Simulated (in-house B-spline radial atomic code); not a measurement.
# Ds⁶⁰⁺: binding energies from hole states

How tightly is each shell of Ds⁶⁰⁺ bound, and how much do the other electrons relax when one leaves?

Program: in-house B-spline radial atomic code version 1. Level of theory: Dirac-Hartree-Fock, average of configuration, Fermi nucleus, basis-set limit. These are calculated values, not measurements, unless marked.

## Step 1: The atom as given

| Property | Result |
| --- | --- |
| element | darmstadtium (Z = 110) |
| charge | +60 |
| electrons | 50 |
| configuration | [Kr] 4d10 4f4 |
| Hamiltonian | Dirac-Coulomb |
| nucleus | Fermi, rms radius 6.052 fm |

Outer shells as boxes (Hund's rule):

[Kr] 4d10 4f4
```
[Kr] core
4d [↑↓][↑↓][↑↓][↑↓][↑↓]
4f [↑ ][↑ ][↑ ][↑ ][  ][  ][  ]
```

The boxes draw the filling by Hund's rule, which heavy ions in jj coupling don't follow; these runs average over all states of the configuration.

The configuration is taken from the isoelectronic series, and need not be the lowest at this charge.

Settings of the run:

```ini
Z = 110
electrons = 50.0
configuration = [Kr] 4d10 4f4
hamiltonian = dirac
method = hf
spin_polarised = False
nucleus = fermi
rms_radius = 6.0522139476378785
mass_number = 282
atomic_mass = 282.166174
speed_of_light = 137.035999084
```

From the earlier run of the reference: total energy -42342.380895 hartree. Levels, eight at most:

```tsv
orbital	occupation	energy (eV)	<r> (bohr)
3d5/2	6	-9036.31	0.1119
4s1/2	2	-5716.63	0.2277
4p1/2	2	-5481.76	0.2226
4p3/2	4	-4716.23	0.2573
4d3/2	4	-4357.16	0.2459
4d5/2	6	-4223.42	0.2550
4f5/2	1.71429	-3814.55	0.2290
4f7/2	2.28571	-3773.10	0.2331
```

## Step 2: The 3d5/2 hole

In configurations, a minus sign after the shell means j = l − 1/2 and a plus sign j = l + 1/2; the count of electrons follows.

The settings differ from step 1 so:

```diff
@@ -1,4 +1,4 @@
 Z = 110
-electrons = 50.0
-configuration = [Kr] 4d10 4f4
+electrons = 49.0
+configuration = 1s2 2s2 2p6 3s2 3p6 3d-4 3d+5 4s2 4p6 4d10 4f4
 hamiltonian = dirac
```

Main fields of the result record, rounded:

```text
status: converged
iterations: 8
energy [hartree]: {"total": -42010.8009645, "kinetic": 59788.7125476, "nuclear": -109554.592245, "coulomb": 8254.84662931, "exact_exchange": -499.767896539}
breit [hartree]: {"gaunt": 79.74824, "retardation": -7.975741, "frequency_dependence": -2.34491}
qed [hartree]: {"self_energy": 78.44177, "uehling": -27.0184, "wichmann_kroll": 1.690028}
recoil [hartree]: 0.0423826
total_with_corrections [hartree]: -41888.2175905
orbitals [hartree, bohr; first row names the columns]:
  - ["name", "occ", "eps", "<r>"]
  - ["1s1/2", 2.0, -6859.8234, 0.010167]
  - ["2s1/2", 2.0, -1489.4503, 0.041685]
  - ["2p1/2", 2.0, -1450.9398, 0.032572]
  - ["2p3/2", 4.0, -1090.5657, 0.045526]
  - ["3s1/2", 2.0, -488.28406, 0.10935]
  - ["3p1/2", 2.0, -470.5687, 0.10129]
  - ["3p3/2", 4.0, -381.10024, 0.12351]
  - ["3d3/2", 4.0, -354.63991, 0.10529]
  - ["3d5/2", 5.0, -338.93328, 0.11185]
  - ["4s1/2", 2.0, -214.48451, 0.22636]
  - ["4p1/2", 2.0, -205.95657, 0.22113]
  - ["4p3/2", 4.0, -177.33908, 0.2554]
  - ["4d3/2", 4.0, -164.35346, 0.24361]
  - ["4d5/2", 6.0, -159.26131, 0.25224]
  - ["4f5/2", 1.7143, -144.58817, 0.22606]
  - ["4f7/2", 2.2857, -142.89377, 0.23031]
sum_r [bohr^k]: {"-1": 996.6888, "1": 7.565111, "2": 1.736025}
energy_minus_base [hartree]: 331.579931
energy_minus_base_with_corrections [hartree]: 331.088456
```

Run time: 1 s. Hardware: 1 thread, shared host.

energy_minus_base is the energy less that of the reference run.

## Step 3: The 4s hole

The settings differ from step 2 so:

```diff
@@ -2,3 +2,3 @@
 electrons = 49.0
-configuration = 1s2 2s2 2p6 3s2 3p6 3d-4 3d+5 4s2 4p6 4d10 4f4
+configuration = 1s2 2s2 2p6 3s2 3p6 3d10 4s1 4p6 4d10 4f4
 hamiltonian = dirac
```

Main fields:

```text
status: converged
iterations: 8
energy [hartree]: {"total": -42132.3991211, "kinetic": 59785.8981235, "nuclear": -109765.698047, "coulomb": 8351.53441078, "exact_exchange": -504.133608765}
breit [hartree]: {"gaunt": 79.95015, "retardation": -8.010182, "frequency_dependence": -2.358377}
qed [hartree]: {"self_energy": 78.04035, "uehling": -26.8599, "wichmann_kroll": 1.680997}
recoil [hartree]: 0.04211367
total_with_corrections [hartree]: -42009.9139689
orbitals [hartree, bohr; first row names the columns]:
  - ["name", "occ", "eps", "<r>"]
  - ["1s1/2", 2.0, -6856.6154, 0.010167]
  - ["2s1/2", 2.0, -1485.729, 0.041695]
  - ["2p1/2", 2.0, -1447.2757, 0.032571]
  - ["2p3/2", 4.0, -1087.0744, 0.045547]
  - ["3s1/2", 2.0, -485.82552, 0.10965]
  - ["3p1/2", 2.0, -467.92027, 0.10151]
  - ["3p3/2", 4.0, -379.19932, 0.1238]
  - ["3d3/2", 4.0, -351.97241, 0.10566]
  - ["3d5/2", 6.0, -336.46876, 0.11177]
  - ["4s1/2", 1.0, -213.82801, 0.22693]
  - ["4p1/2", 2.0, -204.79777, 0.22193]
  - ["4p3/2", 4.0, -176.45551, 0.25642]
  - ["4d3/2", 4.0, -163.53911, 0.24473]
  - ["4d5/2", 6.0, -158.56518, 0.25374]
  - ["4f5/2", 1.7143, -143.80486, 0.22754]
  - ["4f7/2", 2.2857, -142.25464, 0.23154]
sum_r [bohr^k]: {"-1": 998.6032, "1": 7.478909, "2": 1.706362}
energy_minus_base [hartree]: 209.981774
energy_minus_base_with_corrections [hartree]: 209.392078
```

It took 1 s on 1 thread, shared host.

## Step 4: The 4p1/2 hole

The settings differ from step 3 so:

```diff
@@ -2,3 +2,3 @@
 electrons = 49.0
-configuration = 1s2 2s2 2p6 3s2 3p6 3d10 4s1 4p6 4d10 4f4
+configuration = 1s2 2s2 2p6 3s2 3p6 3d10 4s2 4p-1 4p+4 4d10 4f4
 hamiltonian = dirac
```

Main fields:

```text
status: converged
iterations: 8
energy [hartree]: {"total": -42141.0410621, "kinetic": 59797.154602, "nuclear": -109780.356164, "coulomb": 8346.81320384, "exact_exchange": -504.652703669}
breit [hartree]: {"gaunt": 79.75783, "retardation": -8.001184, "frequency_dependence": -2.371033}
qed [hartree]: {"self_energy": 78.33256, "uehling": -26.96396, "wichmann_kroll": 1.686052}
recoil [hartree]: 0.04262004
total_with_corrections [hartree]: -42018.5581759
orbitals [hartree, bohr; first row names the columns]:
  - ["name", "occ", "eps", "<r>"]
  - ["1s1/2", 2.0, -6857.1236, 0.010167]
  - ["2s1/2", 2.0, -1486.0307, 0.041688]
  - ["2p1/2", 2.0, -1447.3567, 0.032575]
  - ["2p3/2", 4.0, -1087.2779, 0.045544]
  - ["3s1/2", 2.0, -486.06151, 0.10954]
  - ["3p1/2", 2.0, -467.86015, 0.1016]
  - ["3p3/2", 4.0, -379.3188, 0.1238]
  - ["3d3/2", 4.0, -352.02754, 0.10564]
  - ["3d5/2", 6.0, -336.57043, 0.11176]
  - ["4s1/2", 2.0, -213.42853, 0.22707]
  - ["4p1/2", 1.0, -205.2744, 0.22176]
  - ["4p3/2", 4.0, -176.6965, 0.25623]
  - ["4d3/2", 4.0, -163.35182, 0.24484]
  - ["4d5/2", 6.0, -158.66963, 0.25363]
  - ["4f5/2", 1.7143, -143.76548, 0.22749]
  - ["4f7/2", 2.2857, -142.318, 0.23148]
sum_r [bohr^k]: {"-1": 998.74, "1": 7.482688, "2": 1.707782}
energy_minus_base [hartree]: 201.339833
energy_minus_base_with_corrections [hartree]: 200.74787
```

Wall time 1 s (1 thread, shared host).

## Step 5: The 4p3/2 hole

The settings differ from step 4 so:

```diff
@@ -2,3 +2,3 @@
 electrons = 49.0
-configuration = 1s2 2s2 2p6 3s2 3p6 3d10 4s2 4p-1 4p+4 4d10 4f4
+configuration = 1s2 2s2 2p6 3s2 3p6 3d10 4s2 4p-2 4p+3 4d10 4f4
 hamiltonian = dirac
```

Main fields:

```text
status: converged
iterations: 8
energy [hartree]: {"total": -42169.1382098, "kinetic": 59921.587173, "nuclear": -109952.706092, "coulomb": 8367.83458445, "exact_exchange": -505.853875491}
breit [hartree]: {"gaunt": 80.01953, "retardation": -8.003945, "frequency_dependence": -2.313308}
qed [hartree]: {"self_energy": 78.37494, "uehling": -27.00843, "wichmann_kroll": 1.689311}
recoil [hartree]: 0.04221138
total_with_corrections [hartree]: -42046.3379009
orbitals [hartree, bohr; first row names the columns]:
  - ["name", "occ", "eps", "<r>"]
  - ["1s1/2", 2.0, -6856.0064, 0.010167]
  - ["2s1/2", 2.0, -1485.3785, 0.041691]
  - ["2p1/2", 2.0, -1446.8402, 0.032572]
  - ["2p3/2", 4.0, -1086.6116, 0.045551]
  - ["3s1/2", 2.0, -485.56176, 0.10958]
  - ["3p1/2", 2.0, -467.55972, 0.10152]
  - ["3p3/2", 4.0, -378.79643, 0.12396]
  - ["3d3/2", 4.0, -351.60169, 0.10568]
  - ["3d5/2", 6.0, -336.08513, 0.1118]
  - ["4s1/2", 2.0, -213.21913, 0.22708]
  - ["4p1/2", 2.0, -204.82735, 0.222]
  - ["4p3/2", 3.0, -176.54133, 0.25627]
  - ["4d3/2", 4.0, -163.40061, 0.24488]
  - ["4d5/2", 6.0, -158.30217, 0.2539]
  - ["4f5/2", 1.7143, -143.60044, 0.22782]
  - ["4f7/2", 2.2857, -142.01674, 0.23178]
sum_r [bohr^k]: {"-1": 1000.308, "1": 7.452894, "2": 1.691787}
energy_minus_base [hartree]: 173.242685
energy_minus_base_with_corrections [hartree]: 172.968145
```

Wall time 1 s (1 thread, shared host).

## Step 6: The 4d3/2 hole

The settings differ from step 5 so:

```diff
@@ -2,3 +2,3 @@
 electrons = 49.0
-configuration = 1s2 2s2 2p6 3s2 3p6 3d10 4s2 4p-2 4p+3 4d10 4f4
+configuration = 1s2 2s2 2p6 3s2 3p6 3d10 4s2 4p6 4d-3 4d+6 4f4
 hamiltonian = dirac
```

Main fields:

```text
status: converged
iterations: 8
energy [hartree]: {"total": -42182.3476388, "kinetic": 59937.0400351, "nuclear": -109974.607911, "coulomb": 8362.00398322, "exact_exchange": -506.78374607}
breit [hartree]: {"gaunt": 80.101, "retardation": -8.029126, "frequency_dependence": -2.353181}
qed [hartree]: {"self_energy": 78.43709, "uehling": -27.00874, "wichmann_kroll": 1.689424}
recoil [hartree]: 0.04228872
total_with_corrections [hartree]: -42059.4688831
orbitals [hartree, bohr; first row names the columns]:
  - ["name", "occ", "eps", "<r>"]
  - ["1s1/2", 2.0, -6855.9057, 0.010167]
  - ["2s1/2", 2.0, -1485.5579, 0.041692]
  - ["2p1/2", 2.0, -1446.8812, 0.032573]
  - ["2p3/2", 4.0, -1086.8623, 0.045549]
  - ["3s1/2", 2.0, -485.76693, 0.10956]
  - ["3p1/2", 2.0, -467.70082, 0.10151]
  - ["3p3/2", 4.0, -379.02957, 0.12383]
  - ["3d3/2", 4.0, -351.67718, 0.1058]
  - ["3d5/2", 6.0, -336.29133, 0.11178]
  - ["4s1/2", 2.0, -213.49624, 0.22709]
  - ["4p1/2", 2.0, -204.67883, 0.22196]
  - ["4p3/2", 4.0, -176.59609, 0.25632]
  - ["4d3/2", 3.0, -163.48367, 0.24469]
  - ["4d5/2", 6.0, -158.55161, 0.25378]
  - ["4f5/2", 1.7143, -143.53177, 0.22763]
  - ["4f7/2", 2.2857, -142.15615, 0.23171]
sum_r [bohr^k]: {"-1": 1000.507, "1": 7.462353, "2": 1.696477}
energy_minus_base [hartree]: 160.033256
energy_minus_base_with_corrections [hartree]: 159.837163
```

It took 1 s on 1 thread, shared host.

## Step 7: The 4d5/2 hole

The settings differ from step 6 so:

```diff
@@ -2,3 +2,3 @@
 electrons = 49.0
-configuration = 1s2 2s2 2p6 3s2 3p6 3d10 4s2 4p6 4d-3 4d+6 4f4
+configuration = 1s2 2s2 2p6 3s2 3p6 3d10 4s2 4p6 4d-4 4d+5 4f4
 hamiltonian = dirac
```

Main fields:

```text
status: converged
iterations: 8
energy [hartree]: {"total": -42187.2509278, "kinetic": 59952.2484396, "nuclear": -109999.767063, "coulomb": 8367.27380144, "exact_exchange": -507.006106164}
breit [hartree]: {"gaunt": 80.16535, "retardation": -8.029274, "frequency_dependence": -2.349314}
qed [hartree]: {"self_energy": 78.42636, "uehling": -27.00819, "wichmann_kroll": 1.689393}
recoil [hartree]: 0.04229221
total_with_corrections [hartree]: -42064.3143228
orbitals [hartree, bohr; first row names the columns]:
  - ["name", "occ", "eps", "<r>"]
  - ["1s1/2", 2.0, -6855.6728, 0.010167]
  - ["2s1/2", 2.0, -1485.3713, 0.041693]
  - ["2p1/2", 2.0, -1446.7554, 0.032576]
  - ["2p3/2", 4.0, -1086.6261, 0.04555]
  - ["3s1/2", 2.0, -485.65263, 0.10957]
  - ["3p1/2", 2.0, -467.61734, 0.10152]
  - ["3p3/2", 4.0, -378.90672, 0.12383]
  - ["3d3/2", 4.0, -351.6814, 0.10567]
  - ["3d5/2", 6.0, -336.10788, 0.11192]
  - ["4s1/2", 2.0, -213.43655, 0.22712]
  - ["4p1/2", 2.0, -204.90906, 0.22202]
  - ["4p3/2", 4.0, -176.41148, 0.25641]
  - ["4d3/2", 4.0, -163.46548, 0.24485]
  - ["4d5/2", 5.0, -158.47706, 0.25374]
  - ["4f5/2", 1.7143, -143.63333, 0.22778]
  - ["4f7/2", 2.2857, -141.98068, 0.23171]
sum_r [bohr^k]: {"-1": 1000.736, "1": 7.454881, "2": 1.692331}
energy_minus_base [hartree]: 155.129967
energy_minus_base_with_corrections [hartree]: 154.991724
```

Run time: 1 s. Hardware: 1 thread, shared host.

## Step 8: The 4f hole

The settings differ from step 7 so:

```diff
@@ -2,3 +2,3 @@
 electrons = 49.0
-configuration = 1s2 2s2 2p6 3s2 3p6 3d10 4s2 4p6 4d-4 4d+5 4f4
+configuration = 1s2 2s2 2p6 3s2 3p6 3d10 4s2 4p6 4d10 4f3
 hamiltonian = dirac
```

Main fields:

```text
status: converged
iterations: 8
energy [hartree]: {"total": -42203.1691309, "kinetic": 59970.1021398, "nuclear": -110027.24832, "coulomb": 8364.21373207, "exact_exchange": -510.236682493}
breit [hartree]: {"gaunt": 80.26935, "retardation": -8.046274, "frequency_dependence": -2.352637}
qed [hartree]: {"self_energy": 78.436, "uehling": -27.00718, "wichmann_kroll": 1.689331}
recoil [hartree]: 0.04233092
total_with_corrections [hartree]: -42080.1382125
orbitals [hartree, bohr; first row names the columns]:
  - ["name", "occ", "eps", "<r>"]
  - ["1s1/2", 2.0, -6855.4152, 0.010167]
  - ["2s1/2", 2.0, -1485.2472, 0.041698]
  - ["2p1/2", 2.0, -1446.5565, 0.032579]
  - ["2p3/2", 4.0, -1086.5608, 0.045558]
  - ["3s1/2", 2.0, -485.89162, 0.10958]
  - ["3p1/2", 2.0, -467.81095, 0.10154]
  - ["3p3/2", 4.0, -379.15842, 0.12385]
  - ["3d3/2", 4.0, -351.84132, 0.10569]
  - ["3d5/2", 6.0, -336.36242, 0.1118]
  - ["4s1/2", 2.0, -213.68579, 0.22703]
  - ["4p1/2", 2.0, -205.07358, 0.22192]
  - ["4p3/2", 4.0, -176.70164, 0.25623]
  - ["4d3/2", 4.0, -163.55589, 0.24472]
  - ["4d5/2", 6.0, -158.58536, 0.25371]
  - ["4f5/2", 1.2857, -143.84158, 0.22751]
  - ["4f7/2", 1.7143, -142.29388, 0.23149]
sum_r [bohr^k]: {"-1": 1000.985, "1": 7.475634, "2": 1.704499}
energy_minus_base [hartree]: 139.211764
energy_minus_base_with_corrections [hartree]: 139.167834
```

Wall time 1 s (1 thread, shared host).

Radial density 4πr²n(r) and radial functions P(r) = rR(r):

```tsv
r (bohr)	4πr²n	4d5/2	4f7/2
0.000926	60.44	0.0001	0.0000
0.00133	86.41	0.0002	0.0000
0.00191	118.3	0.0005	0.0000
0.00274	152.6	0.0015	0.0000
0.00394	182.0	0.0041	0.0000
0.00566	195.6	0.0109	0.0001
0.00812	187.0	0.0282	0.0005
0.0117	167.4	0.0714	0.0020
0.0168	169.4	0.1695	0.0072
0.0241	204.5	0.3709	0.0248
0.0345	220.1	0.7203	0.0786
0.0496	187.7	1.1831	0.2280
0.0712	198.2	1.4542	0.5730
0.102	205.5	0.9574	1.1909
0.147	119.6	-0.5927	1.9429
0.211	118.7	-2.0894	2.2400
0.303	74.85	-1.9741	1.6210
0.435	9.391	-0.7656	0.6109
0.625	0.1380	-0.0994	0.0890
0.897	0.0001130	-0.0029	0.0033
```

On the record's full grid the radial density has clear maxima near r = 0.0057, 0.035, 0.085, 0.21 bohr.

X-ray form factor of the spherical density:

```tsv
sinθ/λ (1/Å)	f (electrons)
0	49.000
0.1	48.875
0.2	48.501
0.3	47.889
0.4	47.051
0.6	44.777
0.8	41.873
1	38.566
1.4	31.653
1.8	25.522
2.5	18.371
4	12.109
6	7.150
```

## Step 9: Results

| hole | ΔSCF (eV) | with Breit, QED, recoil (eV) | −ε of the parent (eV) | −ε less ΔSCF (eV) |
| --- | --- | --- | --- | --- |
| 3d5/2 | 9022.75 | 9009.38 | 9036.31 | 13.56 |
| 4s | 5713.90 | 5697.85 | 5716.63 | 2.74 |
| 4p1/2 | 5478.74 | 5462.63 | 5481.76 | 3.02 |
| 4p3/2 | 4714.17 | 4706.70 | 4716.23 | 2.06 |
| 4d3/2 | 4354.73 | 4349.39 | 4357.16 | 2.43 |
| 4d5/2 | 4221.30 | 4217.54 | 4223.42 | 2.12 |
| 4f | 3788.15 | 3786.95 | - | - |

Koopmans' values overshoot, as they freeze the orbitals; relaxation lowers the cost by 13.6 eV for 3d5/2 and 2.12 eV for 4d5/2. A dash stands where an open shell is averaged over j, so that no single parent level belongs to the hole. Values are for the free ion, measured from the vacuum level.
